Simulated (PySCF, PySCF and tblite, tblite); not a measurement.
# C₅H₁₂P₂: a path driven as pyramidal inversion, and NMR exchange

How fast is pyramidal inversion in C₅H₁₂P₂ (`C=C(C)P(C)CP`), and when do the exchanging lines merge?

Programs: PySCF 2.14.0 with density-fitted response routines of our own, and tblite 0.8.0. All values are computed, except where a source is named. Atoms count from 0 throughout.

## 1. The starting structure

19 atoms, charge 0, multiplicity 1; geometry from: force field or distance geometry start.

Bonds of the start (Å): C0–C1 1.35, C0–H7 1.08, C0–H8 1.09, C1–C2 1.48, C1–P3 1.87, C2–H10 1.10, C2–H11 1.10, C2–H9 1.08, C4–H12 1.10, C4–H13 1.10, C4–H14 1.10, C5–H15 1.11, C5–H16 1.09, C5–P6 1.87, P3–C4 1.82, P3–C5 1.86, P6–H17 1.42, P6–H18 1.41.

## 2. GFN2-xTB relaxation, start minimum

The job: settings as JSON, then the geometry in Å.

```
{"job": {"xc": "GFN2-xTB", "basis": "xTB", "kind": "relax"}, "charge": 0, "multiplicity": 1}
C     -1.673300    -0.604500     1.818300
C     -1.286900    -0.239700     0.579800
C     -1.965100    -0.731800    -0.645800
P      0.194700     0.890900     0.479600
C      0.024200     1.619200    -1.175400
C      1.518200    -0.373300     0.148000
P      3.236900     0.327400    -0.049700
H     -2.529200    -1.252000     1.969800
H     -1.179300    -0.253700     2.719800
H     -1.275700    -1.244400    -1.307600
H     -2.780000    -1.438000    -0.416500
H     -2.429800     0.103800    -1.192200
H     -0.887200     2.231200    -1.230300
H     -0.013300     0.865400    -1.975900
H      0.870800     2.286600    -1.393800
H      1.550600    -1.072000     1.004400
H      1.281300    -0.947100    -0.743800
H      3.397900     0.734100     1.296600
H      3.935400    -0.893000     0.107200
```

Started as:

```sh
$ OMP_NUM_THREADS=1 python ens_run.py task.json out
```

This one command runs the whole study; its stages follow in the order run.

Standard output:

```text
step      E/eV     max force
  0    -593.32230    1.295
  1    -593.37302    0.804
  2    -593.38872    0.329
  3    -593.39735    0.274
  4    -593.41170    0.254
  5    -593.41698    0.217
  6    -593.42307    0.127
  7    -593.42595    0.130
  8    -593.42877    0.157
  9    -593.43140    0.164
 10    -593.43428    0.116
 11    -593.43668    0.100
 12    -593.43877    0.124
 13    -593.44074    0.149
 14    -593.44265    0.119
 15    -593.44425    0.104
 16    -593.44550    0.105
 17    -593.44665    0.119
 18    -593.44788    0.126
 19    -593.44899    0.087
 20    -593.44970    0.065
 21    -593.45011    0.053
 22    -593.45044    0.052
 23    -593.45075    0.044
 24    -593.45102    0.050
 25    -593.45125    0.043
 26    -593.45145    0.048
 27    -593.45166    0.055
 28    -593.45185    0.039
 29    -593.45197    0.027
 30    -593.45207    0.027
 31    -593.45218    0.042
 32    -593.45232    0.047
 33    -593.45246    0.031
 34    -593.45256    0.024
 35    -593.45264    0.022
 36    -593.45271    0.038
 37    -593.45282    0.042
 38    -593.45293    0.030
 39    -593.45303    0.025
 40    -593.45312    0.019
 41    -593.45321    0.027
 42    -593.45332    0.031
 43    -593.45343    0.026
 44    -593.45352    0.023
 45    -593.45359    0.022
 46    -593.45366    0.022
 47    -593.45374    0.024
 48    -593.45381    0.021
 49    -593.45385    0.012
 50    -593.45387    0.013
 51    -593.45390    0.017
 52    -593.45393    0.015
 53    -593.45396    0.012
 54    -593.45399    0.010
 55    -593.45402    0.019
 56    -593.45406    0.026
 57    -593.45412    0.026
 58    -593.45418    0.015
 59    -593.45421    0.014
 60    -593.45423    0.012
 61    -593.45425    0.013
 62    -593.45427    0.013
 63    -593.45429    0.008
 64    -593.45430    0.007
 65    -593.45431    0.007
 66    -593.45432    0.009
 67    -593.45433    0.010
 68    -593.45434    0.007
 69    -593.45434    0.007
 70    -593.45435    0.006
 71    -593.45436    0.007
 72    -593.45437    0.009
 73    -593.45438    0.008
 74    -593.45438    0.007
 75    -593.45439    0.007
 76    -593.45440    0.009
 77    -593.45442    0.012
 78    -593.45444    0.013
 79    -593.45445    0.009
 80    -593.45446    0.008
 81    -593.45447    0.009
 82    -593.45448    0.006
 83    -593.45449    0.006
 84    -593.45449    0.006
 85    -593.45450    0.007
 86    -593.45451    0.009
 87    -593.45453    0.011
 88    -593.45454    0.009
 89    -593.45456    0.007
 90    -593.45457    0.007
 91    -593.45458    0.007
 92    -593.45459    0.010
 93    -593.45461    0.009
 94    -593.45462    0.008
 95    -593.45463    0.009
 96    -593.45464    0.008
 97    -593.45465    0.006
 98    -593.45466    0.007
 99    -593.45467    0.006
100    -593.45467    0.007
101    -593.45468    0.007
102    -593.45469    0.009
103    -593.45470    0.009
104    -593.45471    0.005
105    -593.45472    0.005
106    -593.45472    0.005
107    -593.45472    0.008
108    -593.45473    0.007
109    -593.45473    0.004
110    -593.45474    0.004
111    -593.45474    0.005
112    -593.45474    0.007
113    -593.45475    0.006
114    -593.45475    0.005
115    -593.45476    0.005
116    -593.45476    0.008
117    -593.45477    0.012
118    -593.45478    0.014
119    -593.45479    0.009
120    -593.45480    0.005
121    -593.45480    0.005
122    -593.45481    0.009
123    -593.45482    0.011
124    -593.45483    0.008
125    -593.45483    0.004
126    -593.45483    0.003
```

Hardware: 1 thread of Arm Neoverse V1, shared host.

The energy fell by 0.133 eV, and the atoms moved 0.12 Å (root mean square).

## 3. Relaxed scan, inversion

The job: settings as JSON, then the geometry in Å.

```
{"job": {"xc": "GFN2-xTB", "basis": "xTB", "coordinate": [["t", [18, 5, 17, 6], 0.3333333333333333], ["t", [5, 17, 18, 6], 0.3333333333333333], ["t", [17, 18, 5, 6], 0.3333333333333333]], "kind": "drive"}, "charge": 0, "multiplicity": 1}
C     -1.716957    -0.561628     1.814252
C     -1.262415    -0.244446     0.608670
C     -1.900837    -0.742691    -0.649855
P      0.218230     0.851634     0.552823
C      0.070655     1.604010    -1.126540
C      1.470354    -0.471478     0.136622
P      3.098706     0.377452    -0.162074
H     -2.562926    -1.215689     1.959440
H     -1.254181    -0.170721     2.705748
H     -1.169330    -1.225592    -1.297068
H     -2.683022    -1.462136    -0.415579
H     -2.346201     0.084045    -1.202191
H     -0.792535     2.267743    -1.142297
H     -0.019240     0.853927    -1.910220
H      0.967434     2.198189    -1.302006
H      1.543086    -1.163297     0.979361
H      1.180990    -1.025830    -0.761282
H      3.258234     0.807181     1.153219
H      3.890152    -0.751423     0.051515
```

Standard output:

```text
point  coordinate     E/eV
  0     43.700     -593.28399
  1     32.800     -592.76700
  2     18.500     -592.05476
  3      0.700     -591.60693
  4    -18.000     -591.93634
  5    -32.900     -592.68739
  6    -43.600     -593.24123
  7    -51.600     -593.41068
```

The highest point is number 3, 38.7 kcal/mol above the first.

## 4. Nudged elastic band, leg 1

Changed since step 3:

```diff
@@ -1,2 +1,2 @@
-{"job": {"xc": "GFN2-xTB", "basis": "xTB", "coordinate": [["t", [18, 5, 17, 6], 0.3333333333333333], ["t", [5, 17, 18, 6], 0.3333333333333333], ["t", [17, 18, 5, 6], 0.3333333333333333]], "kind": "drive"}, "charge": 0, "multiplicity": 1}
+{"job": {"xc": "GFN2-xTB", "basis": "xTB", "kind": "neb"}, "charge": 0, "multiplicity": 1}
 C     -1.716957    -0.561628     1.814252
```

Standard output:

```text
image   E - E0 / eV
  0       0.0000
  1       4.2388
  2       3.2497
  3       0.0589
  4       0.1007
  5       0.0398
  6       0.0319
```

The run did not converge, so its numbers are no properties of the molecule.

## 5. Saddle search, leg 1

The job: settings as JSON, then the geometry in Å.

```
{"job": {"xc": "GFN2-xTB", "basis": "xTB", "kind": "saddle"}, "charge": 0, "multiplicity": 1}
C     -1.766203    -0.483336     1.844144
C     -1.286967    -0.244532     0.630097
C     -1.938749    -0.756501    -0.615550
P      0.270743     0.733716     0.548405
C      0.161372     1.528107    -1.110736
C      1.430758    -0.651593     0.090289
P      3.052921     0.159147     0.318529
H     -2.654854    -1.072335     2.010521
H     -1.279406    -0.087677     2.720708
H     -1.220113    -1.294230    -1.233620
H     -2.754598    -1.430725    -0.362719
H     -2.343973     0.068545    -1.200676
H     -0.599887     2.306246    -1.082887
H     -0.067161     0.813954    -1.900097
H      1.126444     1.993503    -1.310715
H      1.306481    -1.511931     0.755426
H      1.330411    -0.971777    -0.948821
H      3.114212     1.120022     1.247396
H      4.118569    -0.218602    -0.399695
```

Standard output:

```text
step      E/eV     max force
  0    -591.60693   0.3965
  1    -591.60515   0.1881
  2    -591.60492   0.1109
  3    -591.60497   0.1379
  4    -591.60447   0.2298
  5    -591.60605   0.0300
  6    -591.60613   0.0049
  7    -591.60613   0.0033
lowest wavenumbers (cm-1): -1103.3 35.9 57.4 107.8 139.9 150.4
```

Hardware: 1 thread of Arm Neoverse V1, shared host.

Point group C1; 1 imaginary mode, 1103i cm⁻¹, carried by H17, H18, P6. Steps downhill from it reached both ends.

## 6. Shieldings, start: B3LYP/pcSseg-1

The job: settings as JSON, then the geometry in Å.

```
{"job": {"kind": "nmr", "xc": "B3LYP", "basis": "pcSseg-1", "pop": false}, "charge": 0, "multiplicity": 1}
C     -1.716957    -0.561628     1.814252
C     -1.262415    -0.244446     0.608670
C     -1.900837    -0.742691    -0.649855
P      0.218230     0.851634     0.552823
C      0.070655     1.604010    -1.126540
C      1.470354    -0.471478     0.136622
P      3.098706     0.377452    -0.162074
H     -2.562926    -1.215689     1.959440
H     -1.254181    -0.170721     2.705748
H     -1.169330    -1.225592    -1.297068
H     -2.683022    -1.462136    -0.415579
H     -2.346201     0.084045    -1.202191
H     -0.792535     2.267743    -1.142297
H     -0.019240     0.853927    -1.910220
H      0.967434     2.198189    -1.302006
H      1.543086    -1.163297     0.979361
H      1.180990    -1.025830    -0.761282
H      3.258234     0.807181     1.153219
H      3.890152    -0.751423     0.051515
```

Standard output:

```text
coarse grid: 16120 points
cycle   1  E = -880.3031172216  dE =  4.920e-01  |g| = 5.030e-01  |ddm| = 3.932e+00
cycle   2  E = -880.2763961524  dE =  2.672e-02  |g| = 5.917e-01  |ddm| = 9.896e-01
cycle   3  E = -880.3687212478  dE = -9.233e-02  |g| = 6.351e-02  |ddm| = 5.963e-01
cycle   4  E = -880.3695447120  dE = -8.235e-04  |g| = 3.566e-02  |ddm| = 1.215e-01
cycle   5  E = -880.3698482788  dE = -3.036e-04  |g| = 1.039e-02  |ddm| = 3.654e-02
cycle   6  E = -880.3698747340  dE = -2.646e-05  |g| = 3.410e-03  |ddm| = 1.362e-02
cycle   7  E = -880.3698774393  dE = -2.705e-06  |g| = 9.934e-04  |ddm| = 4.171e-03
final grid: 144360 points
cycle   8  E = -880.4214704015  dE = -4.246e-05  |g| = 6.873e-03  |ddm| = 3.565e-02
cycle   9  E = -880.4214632828  dE =  7.119e-06  |g| = 8.562e-03  |ddm| = 1.418e-02
cycle  10  E = -880.4214820771  dE = -1.879e-05  |g| = 1.457e-03  |ddm| = 8.964e-03
cycle  11  E = -880.4214825959  dE = -5.187e-07  |g| = 3.096e-04  |ddm| = 1.622e-03
cycle  12  E = -880.4214826188  dE = -2.292e-08  |g| = 8.641e-05  |ddm| = 3.609e-04
cycle  13  E = -880.4214826206  dE = -1.777e-09  |g| = 2.426e-05  |ddm| = 1.376e-04
cycle  14  E = -880.4214826207  dE = -1.521e-10  |g| = 6.904e-06  |ddm| = 3.301e-05
converged SCF energy = -880.4214826207

GIAO shielding tensors (ppm)
atom      isotropic    diamagn.    paramagn.     s11        s22        s33       span
  0 C       50.169     252.030    -201.861    -59.898     74.983    135.422    195.319
  1 C       21.488     265.138    -243.650    -99.059      6.705    156.816    255.874
  2 C      160.497     246.760     -86.263    149.944    154.007    177.539     27.595
  3 P      332.567     968.901    -636.334    277.990    336.530    383.181    105.191
  4 C      167.232     253.590     -86.358    156.694    164.421    180.579     23.885
  5 C      158.762     257.051     -98.289    137.547    160.057    178.683     41.135
  6 P      483.651     965.286    -481.634    412.333    475.500    563.121    150.787
  7 H       26.111      31.010      -4.899     22.868     25.074     30.392      7.524
  8 H       26.146      32.546      -6.400     22.572     24.445     31.423      8.851
  9 H       29.690      32.099      -2.409     24.957     30.693     33.420      8.462
 10 H       29.894      30.115      -0.222     25.927     28.279     35.475      9.547
 11 H       29.879      30.351      -0.473     25.152     29.599     34.885      9.733
 12 H       30.786      31.271      -0.484     27.001     27.621     37.737     10.735
 13 H       30.837      33.219      -2.382     27.564     29.359     35.587      8.023
 14 H       30.176      30.451      -0.275     25.127     29.270     36.129     11.001
 15 H       29.796      34.395      -4.599     23.596     30.181     35.611     12.015
 16 H       30.489      34.540      -4.051     25.673     30.978     34.816      9.143
 17 H       29.165      29.838      -0.672     24.089     27.949     35.458     11.369
 18 H       28.778      28.828      -0.050     23.612     26.371     36.350     12.738
```

It took 28 s on 1 thread of Arm Neoverse V1, shared host; peak memory 0.88 GiB.

In short: HOMO -6.43 eV, LUMO -0.29 eV; dipole 1.66 D.

## 7. Shieldings, saddle of leg 1: B3LYP/pcSseg-1

The job: settings as JSON, then the geometry in Å.

```
{"job": {"kind": "nmr", "xc": "B3LYP", "basis": "pcSseg-1", "pop": false}, "charge": 0, "multiplicity": 1}
C     -1.831051    -0.391700     1.840248
C     -1.273184    -0.253387     0.644481
C     -1.861812    -0.846809    -0.597759
P      0.299348     0.700991     0.572312
C      0.134792     1.584051    -1.037666
C      1.431282    -0.665734     0.003521
P      3.067078     0.100424     0.295798
H     -2.739997    -0.953324     1.992021
H     -1.393464     0.060270     2.715237
H     -1.104499    -1.377041    -1.174072
H     -2.656942    -1.544350    -0.342194
H     -2.283614    -0.064024    -1.227811
H     -0.613277     2.368337    -0.930756
H     -0.142365     0.912940    -1.848700
H      1.096502     2.044870    -1.261868
H      1.297760    -1.562563     0.616377
H      1.317145    -0.910960    -1.055099
H      3.093894     1.145487     1.129899
H      4.162405    -0.347477    -0.333970
```

Standard output:

```text
coarse grid: 16120 points
cycle   1  E = -880.2497537913  dE =  6.197e-01  |g| = 4.872e-01  |ddm| = 4.008e+00
cycle   2  E = -880.2304196514  dE =  1.933e-02  |g| = 5.588e-01  |ddm| = 9.683e-01
cycle   3  E = -880.3128222002  dE = -8.240e-02  |g| = 5.451e-02  |ddm| = 5.591e-01
cycle   4  E = -880.3133539152  dE = -5.317e-04  |g| = 3.490e-02  |ddm| = 1.167e-01
cycle   5  E = -880.3136378196  dE = -2.839e-04  |g| = 1.057e-02  |ddm| = 3.784e-02
cycle   6  E = -880.3136659870  dE = -2.817e-05  |g| = 2.863e-03  |ddm| = 1.301e-02
cycle   7  E = -880.3136677373  dE = -1.750e-06  |g| = 8.646e-04  |ddm| = 3.450e-03
final grid: 144360 points
cycle   8  E = -880.3645104619  dE = -3.670e-05  |g| = 6.829e-03  |ddm| = 2.744e-02
cycle   9  E = -880.3645043537  dE =  6.108e-06  |g| = 8.309e-03  |ddm| = 1.378e-02
cycle  10  E = -880.3645220332  dE = -1.768e-05  |g| = 1.323e-03  |ddm| = 8.606e-03
cycle  11  E = -880.3645224572  dE = -4.240e-07  |g| = 3.116e-04  |ddm| = 1.577e-03
cycle  12  E = -880.3645224805  dE = -2.324e-08  |g| = 8.103e-05  |ddm| = 3.315e-04
cycle  13  E = -880.3645224821  dE = -1.604e-09  |g| = 2.064e-05  |ddm| = 1.336e-04
cycle  14  E = -880.3645224822  dE = -1.064e-10  |g| = 5.822e-06  |ddm| = 3.237e-05
converged SCF energy = -880.3645224822

GIAO shielding tensors (ppm)
atom      isotropic    diamagn.    paramagn.     s11        s22        s33       span
  0 C       48.304     251.670    -203.366    -62.110     72.542    134.481    196.592
  1 C       22.695     265.431    -242.737    -96.522      7.237    157.370    253.892
  2 C      160.808     246.849     -86.041    151.326    152.088    179.010     27.685
  3 P      334.102     969.232    -635.130    265.292    335.950    401.064    135.772
  4 C      166.391     253.662     -87.271    150.478    163.866    184.828     34.350
  5 C      164.378     254.367     -89.989    146.245    160.968    185.922     39.677
  6 P      556.001     969.335    -413.334    334.392    577.625    755.987    421.596
  7 H       26.098      30.758      -4.660     22.886     24.986     30.421      7.535
  8 H       25.959      32.359      -6.400     22.390     24.433     31.053      8.663
  9 H       29.865      32.257      -2.392     24.921     31.382     33.292      8.371
 10 H       29.898      30.094      -0.196     25.875     28.265     35.555      9.680
 11 H       29.744      30.444      -0.700     25.115     29.290     34.826      9.711
 12 H       30.805      31.496      -0.691     27.050     27.563     37.801     10.752
 13 H       30.444      33.589      -3.145     26.537     29.356     35.440      8.903
 14 H       29.764      31.265      -1.502     24.803     29.198     35.290     10.487
 15 H       29.103      32.681      -3.578     21.723     29.723     35.863     14.140
 16 H       29.733      33.624      -3.891     25.283     28.957     34.959      9.676
 17 H       28.560      31.023      -2.463     23.440     27.367     34.871     11.431
 18 H       27.953      30.454      -2.501     22.254     25.763     35.842     13.588
```

Wall time 28 s (1 thread of Arm Neoverse V1, shared host); peak memory 0.88 GiB.

This run: HOMO -5.06 eV, LUMO -0.35 eV; dipole 1.83 D.

## 8. Shieldings, end: B3LYP/pcSseg-1

The job: settings as JSON, then the geometry in Å.

```
{"job": {"kind": "nmr", "xc": "B3LYP", "basis": "pcSseg-1", "pop": false}, "charge": 0, "multiplicity": 1}
C     -1.865064    -0.642657     1.777617
C     -1.298716    -0.274665     0.635795
C     -1.812425    -0.719050    -0.698091
P      0.177739     0.821102     0.768598
C      0.143686     1.676404    -0.870648
C      1.458050    -0.479660     0.373452
P      3.133652     0.324906     0.416230
H     -2.718363    -1.302364     1.813559
H     -1.489714    -0.290598     2.724562
H     -1.019489    -1.168282    -1.295104
H     -2.605894    -1.452774    -0.570553
H     -2.213045     0.128720    -1.252663
H     -0.752343     2.292821    -0.922919
H      0.164407     0.979307    -1.707065
H      1.011391     2.333448    -0.924987
H      1.426714    -1.213122     1.185526
H      1.270426    -0.986710    -0.576573
H      3.099434     0.808214    -0.891443
H      3.833673    -0.813911     0.016017
```

Standard output:

```text
coarse grid: 16120 points
cycle   1  E = -880.3028232034  dE =  4.883e-01  |g| = 5.037e-01  |ddm| = 3.933e+00
cycle   2  E = -880.2766941967  dE =  2.613e-02  |g| = 5.905e-01  |ddm| = 9.973e-01
cycle   3  E = -880.3687884621  dE = -9.209e-02  |g| = 6.311e-02  |ddm| = 5.958e-01
cycle   4  E = -880.3695881056  dE = -7.996e-04  |g| = 3.604e-02  |ddm| = 1.171e-01
cycle   5  E = -880.3698982019  dE = -3.101e-04  |g| = 1.016e-02  |ddm| = 3.624e-02
cycle   6  E = -880.3699233159  dE = -2.511e-05  |g| = 3.493e-03  |ddm| = 1.307e-02
cycle   7  E = -880.3699261458  dE = -2.830e-06  |g| = 9.477e-04  |ddm| = 4.085e-03
final grid: 144360 points
cycle   8  E = -880.4213139534  dE = -4.313e-05  |g| = 6.952e-03  |ddm| = 3.473e-02
cycle   9  E = -880.4213067191  dE =  7.234e-06  |g| = 8.643e-03  |ddm| = 1.429e-02
cycle  10  E = -880.4213258485  dE = -1.913e-05  |g| = 1.454e-03  |ddm| = 8.993e-03
cycle  11  E = -880.4213263598  dE = -5.113e-07  |g| = 3.201e-04  |ddm| = 1.603e-03
cycle  12  E = -880.4213263845  dE = -2.465e-08  |g| = 8.067e-05  |ddm| = 3.531e-04
cycle  13  E = -880.4213263860  dE = -1.557e-09  |g| = 2.288e-05  |ddm| = 1.320e-04
cycle  14  E = -880.4213263862  dE = -1.478e-10  |g| = 4.849e-06  |ddm| = 3.183e-05
converged SCF energy = -880.4213263862

GIAO shielding tensors (ppm)
atom      isotropic    diamagn.    paramagn.     s11        s22        s33       span
  0 C       50.270     251.549    -201.279    -59.320     74.949    135.181    194.501
  1 C       20.587     265.066    -244.479   -101.007      5.831    156.937    257.944
  2 C      160.367     247.088     -86.721    150.173    153.331    177.597     27.425
  3 P      336.301     968.479    -632.178    282.078    341.064    385.761    103.683
  4 C      167.601     253.908     -86.307    156.745    165.754    180.305     23.560
  5 C      157.707     256.741     -99.034    141.871    149.885    181.364     39.493
  6 P      491.586     965.010    -473.424    433.750    470.343    570.666    136.916
  7 H       26.124      30.860      -4.736     22.900     25.093     30.380      7.481
  8 H       26.106      32.122      -6.016     22.505     24.482     31.331      8.825
  9 H       29.757      32.522      -2.765     24.991     30.871     33.411      8.420
 10 H       29.915      30.349      -0.434     25.944     28.291     35.512      9.568
 11 H       29.897      30.732      -0.835     25.173     29.679     34.838      9.665
 12 H       30.786      31.577      -0.791     26.765     27.786     37.807     11.043
 13 H       30.897      33.998      -3.101     27.828     29.323     35.539      7.711
 14 H       30.651      31.445      -0.794     26.027     29.378     36.549     10.523
 15 H       30.736      33.473      -2.737     25.502     30.245     36.462     10.960
 16 H       29.505      35.222      -5.716     23.805     30.502     34.209     10.404
 17 H       29.474      30.097      -0.623     23.780     29.517     35.126     11.346
 18 H       28.888      28.898      -0.010     23.736     26.483     36.444     12.708
```

Run time: 28 s. Hardware: 1 thread of Arm Neoverse V1, shared host; peak memory 0.88 GiB.

In short: HOMO -6.43 eV, LUMO -0.27 eV; dipole 2.35 D.

(Continued in part 2 of 2.)
